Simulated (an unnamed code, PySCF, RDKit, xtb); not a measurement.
# ZnNH3F+: from the formula to a structure, part 2 of 2

Given the formula ZnNH3F+ (charge +1) and nothing else, which arrangement of the atoms is the most stable in the gas at 600 K, and what are its properties?

xtb, the unnamed code and PySCF; isolated molecules. The steps go on from the part before.

## Step 12: Density, orbitals and dipole (PBE0/def2-TZVPD)

File input.yaml:

```yaml
crystal:
  periodic: [false, false, false]
  atoms:
    - {symbol: F, position_ang: [-4.263546, -2.403155, -2.217705]}
    - {symbol: N, position_ang: [-1.632664, -2.054671, 0.301609]}
    - {symbol: Zn, position_ang: [-3.034628, -2.240192, -1.041172]}
    - {symbol: H, position_ang: [-1.359701, -2.953096, 0.721265]}
    - {symbol: H, position_ang: [-1.908395, -1.449942, 1.086506]}
    - {symbol: H, position_ang: [-0.767743, -1.646922, -0.077128]}
basis:
  gaussian:
    orbitals: def2-TZVPD
total_charge: 1
hamiltonian:
  xc: {name: PBE0}
output: {forces: true, orbitals: {seedname: orbitals}}
```

The run is started by

```sh
dft run input.yaml --threads 1 --pin off --max-ram 2610MiB --events-out events.jsonl --progress --plain --runs-dir runs
```

The program printed (excerpt; [...] marks lines left out):

```text
Warning: RAYON_NUM_THREADS=1 ignored (pool sized by the plan → 1); use --threads N
Functional definition: PBE0
  name "PBE0"
[...]
1066 factors; their error is unknown
[...]
mean field -52660.60332720 eV, -1935.2414776356 hartree, gradient 3.8e-5 eV, S^2 0.000000; 0 other end points of the search recorded, 0 dependent functions left out
[...]
reference -52660.60336750 eV, -1935.2414791165 hartree; 24, 24 occupied and 131, 131 virtual orbitals, 1066 factors
Total energy: -52660.60336750 eV, -1935.2414791165 hartree
Atom 0 at    -4.263546    -2.403155    -2.217705 Å, force     0.040479     0.005505     0.038557 eV/Å
Atom 1 at    -1.632664    -2.054671     0.301609 Å, force     0.178805     0.023788     0.171084 eV/Å
Atom 2 at    -3.034628    -2.240192    -1.041172 Å, force     0.136328     0.017791     0.130934 eV/Å
Atom 3 at    -1.359701    -2.953096     0.721265 Å, force    -0.114970     0.213684    -0.148865 eV/Å
Atom 4 at    -1.908395    -1.449942     1.086506 Å, force     0.019399    -0.154501    -0.238353 eV/Å
Atom 5 at    -0.767743    -1.646922    -0.077128 Å, force    -0.260041    -0.106266     0.046644 eV/Å
Dipole moment:     1.342612     0.177887     1.285609 e Å
```

Run time: 9.9 s. Hardware: 1 thread of Arm Neoverse N1, shared host.

## Step 13: Frequencies after a tight-binding relaxation (GFN2-xTB)

File start.xyz:

```xyz
6
c847a
F     -4.263546    -2.403155    -2.217705
N     -1.632664    -2.054671     0.301609
Zn    -3.034628    -2.240192    -1.041172
H     -1.359701    -2.953096     0.721265
H     -1.908395    -1.449942     1.086506
H     -0.767743    -1.646922    -0.077128
```

The run is started by

```sh
xtb start.xyz --gfn 2 --ohess tight --chrg 1
```

The program printed (excerpt; [...] marks lines left out):

```text
* xtb version 6.7.1
[...]
          :  # basis functions                  15          :
[...]
          :  # electrons                        16          :
[...]
          :  Hamiltonian                  GFN2-xTB          :
[...]
          :  net charge                          1          :
          :  unpaired electrons                  0          :
[...]
   *** convergence criteria satisfied after 14 iterations ***
[...]
   *** GEOMETRY OPTIMIZATION CONVERGED AFTER 5 ITERATIONS ***
[...]
   *** convergence criteria satisfied after 3 iterations ***
[...]
         ::                     SUMMARY                     ::
         :::::::::::::::::::::::::::::::::::::::::::::::::::::
         :: total energy              -9.272022432577 Eh    ::
         :: gradient norm              0.000365953179 Eh/a0 ::
         :: HOMO-LUMO gap              3.652844010701 eV    ::
         ::.................................................::
         :: SCC energy                -9.326742322528 Eh    ::
         :: -> isotropic ES            0.205989375146 Eh    ::
         :: -> anisotropic ES         -0.009889671995 Eh    ::
         :: -> anisotropic XC          0.000910615488 Eh    ::
         :: -> dispersion             -0.001323006351 Eh    ::
         :: repulsion energy           0.054719889951 Eh    ::
         :: add. restraining           0.000000000000 Eh    ::
         :: total charge               1.000000000000 e     ::
         :::::::::::::::::::::::::::::::::::::::::::::::::::::
[...]
         8        2.0000           -0.7021280             -19.1059 (HOMO)
         9                         -0.5678886             -15.4530 (LUMO)
[...]
     #   Z          covCN         q      C6AA      α(0)
     1   9          0.676    -0.116    10.417     3.810
     2   7          3.333    -0.221    25.818     7.547
     3  30          1.431     0.439   119.731    21.375
     4   1          0.859     0.299     0.716     1.325
     5   1          0.859     0.299     0.716     1.325
     6   1          0.859     0.299     0.716     1.325
[...]
          | TOTAL ENERGY               -9.272022432577 Eh   |
          | TOTAL ENTHALPY             -9.229129479206 Eh   |
          | TOTAL FREE ENERGY          -9.262927052273 Eh   |
          | GRADIENT NORM               0.000365907352 Eh/α |
[...]
```

## Step 14: Electronic excitations (TD-B3LYP/def2-SVPD)

An in-house driver calls PySCF's response routines at TD-B3LYP/def2-SVPD; it has no typed input.

The program printed:

```text
coarse grid: 25280 points
cycle   1  E = -1935.1476138460  dE =  2.683e-02  |g| = 8.632e-01  |ddm| = 3.658e+00
cycle   2  E = -1934.2121154816  dE =  9.355e-01  |g| = 2.461e+00  |ddm| = 3.033e+00
cycle   3  E = -1935.2574112742  dE = -1.045e+00  |g| = 3.611e-01  |ddm| = 2.191e+00
cycle   4  E = -1935.2738700274  dE = -1.646e-02  |g| = 1.308e-01  |ddm| = 6.185e-01
cycle   5  E = -1935.2763084561  dE = -2.438e-03  |g| = 1.410e-02  |ddm| = 9.034e-02
cycle   6  E = -1935.2763419589  dE = -3.350e-05  |g| = 5.053e-03  |ddm| = 2.064e-02
cycle   7  E = -1935.2763473062  dE = -5.347e-06  |g| = 9.687e-04  |ddm| = 5.949e-03
final grid: 51752 points
cycle   8  E = -1935.2763356449  dE =  1.412e-07  |g| = 1.421e-03  |ddm| = 3.075e-03
cycle   9  E = -1935.2763350358  dE =  6.091e-07  |g| = 2.335e-03  |ddm| = 3.080e-03
cycle  10  E = -1935.2763359915  dE = -9.558e-07  |g| = 2.982e-04  |ddm| = 1.799e-03
cycle  11  E = -1935.2763360068  dE = -1.532e-08  |g| = 2.928e-05  |ddm| = 2.791e-04
cycle  12  E = -1935.2763360070  dE = -1.269e-10  |g| = 1.911e-06  |ddm| = 2.760e-05
converged SCF energy = -1935.2763360070

Static polarisability (au): isotropic 24.889, principal 20.816 20.816 33.034

Singlet excitations
state   eV       nm        f      main configurations
  1   5.9979    206.7   0.01249   H->L 0.95
  2   5.9982    206.7   0.01249   H-1->L 0.95
  3   7.4105    167.3   0.04391   H-2->L 0.75, H->L+2 0.11, H-1->L+1 0.11
  4   7.9704    155.6   0.00000   H->L+1 0.44, H-1->L+2 0.43
  5   8.0278    154.4   0.00000   H->L+2 0.27, H-1->L+1 0.27, H-1->L+2 0.23
  6   8.0278    154.4   0.00000   H-1->L+2 0.27, H->L+1 0.27, H-1->L+1 0.23
  7   9.0957    136.3   0.00454   H->L+3 0.61, H-2->L+2 0.34
  8   9.0958    136.3   0.00457   H-1->L+3 0.60, H-2->L+1 0.34

Triplet excitations (Tamm-Dancoff, eV): 5.6291 5.6293 6.3885
```

The roots found:

```
excited state  energy (eV)  strength
            1        5.998    0.0125
            2        5.998    0.0125
            3        7.410    0.0439
            4        7.970    0.0000
            5        8.028    0.0000
            6        8.028    0.0000
            7        9.096    0.0045
            8        9.096    0.0046
```

## Step 15: NMR shieldings (GIAO PBE0/pcSseg-1)

An in-house driver calls PySCF's response routines at GIAO PBE0/pcSseg-1; it has no typed input.

The program printed:

```text
coarse grid: 25280 points
cycle   1  E = -1934.8021459756  dE = -1.261e-03  |g| = 1.190e+00  |ddm| = 2.303e+00
cycle   2  E = -1934.0550617242  dE =  7.471e-01  |g| = 2.717e+00  |ddm| = 2.190e+00
cycle   3  E = -1934.9493312958  dE = -8.943e-01  |g| = 3.199e-01  |ddm| = 1.706e+00
cycle   4  E = -1934.9581252995  dE = -8.794e-03  |g| = 1.702e-01  |ddm| = 2.174e-01
cycle   5  E = -1934.9614105553  dE = -3.285e-03  |g| = 1.399e-02  |ddm| = 6.361e-02
cycle   6  E = -1934.9614408721  dE = -3.032e-05  |g| = 3.233e-03  |ddm| = 8.931e-03
cycle   7  E = -1934.9614424194  dE = -1.547e-06  |g| = 1.033e-03  |ddm| = 1.980e-03
final grid: 51752 points
cycle   8  E = -1934.9614343316  dE =  1.085e-07  |g| = 1.357e-03  |ddm| = 1.285e-03
cycle   9  E = -1934.9614340270  dE =  3.045e-07  |g| = 1.868e-03  |ddm| = 1.625e-03
cycle  10  E = -1934.9614346926  dE = -6.656e-07  |g| = 1.856e-04  |ddm| = 9.328e-04
cycle  11  E = -1934.9614346948  dE = -2.140e-09  |g| = 1.941e-05  |ddm| = 4.972e-05
cycle  12  E = -1934.9614346948  dE = -3.001e-11  |g| = 2.782e-06  |ddm| = 1.012e-05
converged SCF energy = -1934.9614346948

GIAO shielding tensors (ppm)
atom      isotropic    diamagn.    paramagn.     s11        s22        s33       span
  0 F      380.063     464.398     -84.335    325.420    325.429    489.340    163.920
  1 N      254.299     313.597     -59.298    242.107    260.394    260.395     18.288
  2 Zn    1821.733    2517.350    -695.617   1473.094   1473.098   2519.008   1045.914
  3 H       27.842      24.541       3.300     20.180     22.654     40.691     20.510
  4 H       27.842      28.277      -0.436     20.181     22.654     40.691     20.510
  5 H       27.842      31.522      -3.680     20.181     22.653     40.691     20.511
```

Isotropic shieldings, averaged over atoms that the bond graph makes equivalent (absolute, not shifts):

```
     atoms  shielding (ppm)
        F1            380.1
        N2            254.3
       Zn3           1821.7
H4, H5, H6            27.84
```

## Step 16: One electron fewer at the same geometry (PBE0/def2-TZVPD)

File input.yaml:

```yaml
crystal:
  periodic: [false, false, false]
  atoms:
    - {symbol: F, position_ang: [-4.263546, -2.403155, -2.217705]}
    - {symbol: "N", position_ang: [-1.632664, -2.054671, 0.301609]}
    - {symbol: Zn, position_ang: [-3.034628, -2.240192, -1.041172]}
    - {symbol: H, position_ang: [-1.359701, -2.953096, 0.721265]}
    - {symbol: H, position_ang: [-1.908395, -1.449942, 1.086506]}
    - {symbol: H, position_ang: [-0.767743, -1.646922, -0.077128]}
basis:
  gaussian:
    orbitals: def2-TZVPD
total_charge: 2
magnetization:
  spin_polarized: true
  initial_magnetization: 1
hamiltonian:
  xc: {name: PBE0}
```

The run is started by

```sh
dft run input.yaml --threads 1 --pin off --max-ram 2610MiB --events-out events.jsonl --progress --plain --runs-dir runs
```

The program printed:

```text
Warning: RAYON_NUM_THREADS=1 ignored (pool sized by the plan → 1); use --threads N
Functional definition: PBE0
  name "PBE0"
  parameter a = 0.25
  parameter kappa = 0.804
  parameter beta = 0.06672455060314922
  exchange = (1 - a)*pbe_x(kappa = kappa, mu = beta*pi^2/3) + a*exact_x
  correlation = pbe_c(beta = beta)
1066 factors; their error is unknown
mean field evaluation 1: about -52595.4618 eV, gradient 1.3e2 eV
mean field evaluation 2: about -52337.5622 eV, gradient 2.5e2 eV
mean field evaluation 4: about -52631.2664 eV, gradient 5.8e1 eV
mean field evaluation 8: about -52642.2515 eV, gradient 3.9e-1 eV
mean field evaluation 16: about -52642.3496 eV, gradient 3.2e-3 eV
mean field evaluation 32: about -52642.3496 eV, gradient 1.4e-1 eV
mean field -52642.34962558 eV, -1934.5706664739 hartree, gradient 7.4e-6 eV, S^2 0.752339; 6 other end points of the search recorded, 0 dependent functions left out
reference -52642.34966555 eV, -1934.5706679428 hartree; 24, 23 occupied and 131, 132 virtual orbitals, 1066 factors
Total energy: -52642.34966555 eV, -1934.5706679428 hartree
```

Wall time 2 min (1 thread of Arm Neoverse N1, shared host); peak memory 0.55 GiB.

Difference from the parent: 18.25 eV.

## Step 17: One electron more at the same geometry (PBE0/def2-TZVPD)

File input.yaml:

```yaml
crystal:
  periodic: [false, false, false]
  atoms:
    - {symbol: F, position_ang: [-4.263546, -2.403155, -2.217705]}
    - {symbol: N, position_ang: [-1.632664, -2.054671, 0.301609]}
    - {symbol: Zn, position_ang: [-3.034628, -2.240192, -1.041172]}
    - {symbol: H, position_ang: [-1.359701, -2.953096, 0.721265]}
    - {symbol: H, position_ang: [-1.908395, -1.449942, 1.086506]}
    - {symbol: H, position_ang: [-0.767743, -1.646922, -0.077128]}
basis:
  gaussian: {orbitals: def2-TZVPD}
magnetization: {spin_polarized: true, initial_magnetization: 1}
hamiltonian: {xc: {name: PBE0}}
scf: {lower_state_search: "off"}
```

The run is started by

```sh
dft run input.yaml --threads 1 --pin off --max-ram 2610MiB --events-out events.jsonl --progress --plain --runs-dir runs
```

The program printed (excerpt; [...] marks lines left out):

```text
Warning: RAYON_NUM_THREADS=1 ignored (pool sized by the plan → 1); use --threads N
Functional definition: PBE0
  name "PBE0"
[...]
1066 factors; their error is unknown
[...]
mean field -52665.95125644 eV, -1935.4380104103 hartree, gradient 7.7e-6 eV, S^2 0.751074; 0 other end points of the search recorded, 0 dependent functions left out
reference -52665.95133405 eV, -1935.4380132624 hartree; 25, 24 occupied and 130, 131 virtual orbitals, 1066 factors
Total energy: -52665.95133405 eV, -1935.4380132624 hartree
Checks for a lower state left out: stability, starts, cluster_reference, orbital_swaps, neighbouring_geometries, increment
```

It took 9 s on 1 thread of Arm Neoverse N1, shared host.

Parent less the species with the added electron: 5.35 eV.

## Step 18: The triplet at the same geometry (PBE0/def2-TZVPD)

File input.yaml:

```yaml
crystal:
  periodic: [false, false, false]
  atoms:
    - {symbol: F, position_ang: [-4.263546, -2.403155, -2.217705]}
    - {symbol: "N", position_ang: [-1.632664, -2.054671, 0.301609]}
    - {symbol: Zn, position_ang: [-3.034628, -2.240192, -1.041172]}
    - {symbol: H, position_ang: [-1.359701, -2.953096, 0.721265]}
    - {symbol: H, position_ang: [-1.908395, -1.449942, 1.086506]}
    - {symbol: H, position_ang: [-0.767743, -1.646922, -0.077128]}
basis:
  gaussian:
    orbitals: def2-TZVPD
total_charge: 1
magnetization:
  spin_polarized: true
  initial_magnetization: 2
hamiltonian:
  xc: {name: PBE0}
```

The run is started by

```sh
dft run input.yaml --threads 1 --pin off --max-ram 2610MiB --events-out events.jsonl --progress --plain --runs-dir runs
```

The program printed:

```text
Warning: RAYON_NUM_THREADS=1 ignored (pool sized by the plan → 1); use --threads N
Functional definition: PBE0
  name "PBE0"
  parameter a = 0.25
  parameter kappa = 0.804
  parameter beta = 0.06672455060314922
  exchange = (1 - a)*pbe_x(kappa = kappa, mu = beta*pi^2/3) + a*exact_x
  correlation = pbe_c(beta = beta)
1066 factors; their error is unknown
mean field evaluation 1: about -52626.3482 eV, gradient 1.0e2 eV
mean field evaluation 2: about -52458.7339 eV, gradient 2.4e2 eV
mean field evaluation 4: about -52646.0557 eV, gradient 4.9e1 eV
mean field evaluation 8: about -52654.0277 eV, gradient 6.4e-1 eV
mean field evaluation 16: about -52654.1276 eV, gradient 5.4e-4 eV
mean field evaluation 32: about -52654.1276 eV, gradient 1.0e-5 eV
mean field evaluation 64: about -52652.5120 eV, gradient 1.6e1 eV
mean field -52654.12762267 eV, -1935.0034998835 hartree, gradient 4.1e-6 eV, S^2 2.003101; 6 other end points of the search recorded, 0 dependent functions left out
reference -52654.12766453 eV, -1935.0035014217 hartree; 25, 23 occupied and 130, 132 virtual orbitals, 1066 factors
Total energy: -52654.12766453 eV, -1935.0035014217 hartree
```

Wall time 2.2 min (1 thread of Arm Neoverse N1, shared host); peak memory 0.56 GiB.

It lies 6.48 eV above the singlet.

## Step 19: Stability of the closed-shell solution (PBE0/def2-SVP)

File job.py:

```python
from pyscf import gto, dft

mol = gto.M(
    atom=[
    ('F', (-4.263546, -2.403155, -2.217705)),
    ('N', (-1.632664, -2.054671, 0.301609)),
    ('Zn', (-3.034628, -2.240192, -1.041172)),
    ('H', (-1.359701, -2.953096, 0.721265)),
    ('H', (-1.908395, -1.449942, 1.086506)),
    ('H', (-0.767743, -1.646922, -0.077128)),
],
    basis='def2-svp',
    verbose=3,
    max_memory=1860,
    charge=1,
    spin=0,
)

ks = dft.RKS(mol)
ks.xc = 'pbe0'
ks = ks.density_fit(auxbasis='def2-universal-jkfit')
ks.max_cycle = 100
ks.grids.level = 3
ks.kernel()
if not ks.converged:
    ks = ks.newton().run(ks.mo_coeff, ks.mo_occ)

etot = ks.e_tot
print('E(%s) = %.9f' % ('PBE0', etot))
mo_i, mo_e, stable_i, stable_e = ks.stability(internal=True, external=True, return_status=True)
print('stable: internal', stable_i, 'external', stable_e)
```

The run is started by

```sh
OMP_NUM_THREADS=1 python job.py
```

The program printed:

```text
converged SCF energy = -1934.79256893381
E(PBE0) = -1934.792568934
<class 'pyscf.df.df_jk.DFRKS'> wavefunction is stable in the internal stability analysis
<class 'pyscf.df.df_jk.DFRKS'> wavefunction is stable in the real -> complex stability analysis
<class 'pyscf.df.df_jk.DFRKS'> wavefunction is stable in the RHF/RKS -> UHF/UKS stability analysis
stable: internal True external True
```

## Step 20: What came out

The summary covers parts 1 to 2.

| quantity | value |
| --- | --- |
| lowest structure found | [NH3+][Zn][F], singlet, C3v |
| next finalist | [NH2][Zn][FH] ‡, singlet, 33.5 kcal/mol higher in G |
| share at equilibrium, among the finalists | 100.0 % |
| funnel | 4 starts, 2 minima at GFN2-xTB, 4 screening runs, 3 relaxed, 3 ranked |
| harmonic wavenumbers, lowest and highest (PBE0-D3(BJ)/def2-SVP) | 112 and 3533 cm⁻¹ |
| rotational constants, same geometry | 6.208, 0.133 cm⁻¹ |
| HOMO energy (PBE0/def2-TZVPD) | -15.18 eV |
| LUMO energy (PBE0/def2-TZVPD) | -7.21 eV |
| HOMO–LUMO gap (PBE0/def2-TZVPD) | 7.97 eV |
| lowest excitation (TD-B3LYP/def2-SVPD) | 6.00 eV (f = 0.012) |
| lowest triplet excitation, same level, Tamm-Dancoff | 5.63 eV |
| vertical ionisation energy | 18.25 eV |
| vertical recombination energy (electron added) | 5.35 eV |
| vertical triplet less singlet | +6.48 eV |

**Reading.** `[NH3+][Zn][F]` comes out lowest. Among the finalists first place is clear (33.5 kcal/mol); structures outside the list aren't covered. PBE0-D3(BJ)/def2-SVP, HF/def2-TZVP and MP2/def2-TZVP already put its bonding pattern lowest among the structures in one piece. Lowest found is not proven lowest: the search is finite, and each finalist counts with one conformer. Patterns outside the rules of the enumeration were met only by chance.

‡ marks the bonded skeleton alone, with all bonds drawn single: no Lewis structure was assigned that passes a check against the bond lengths.
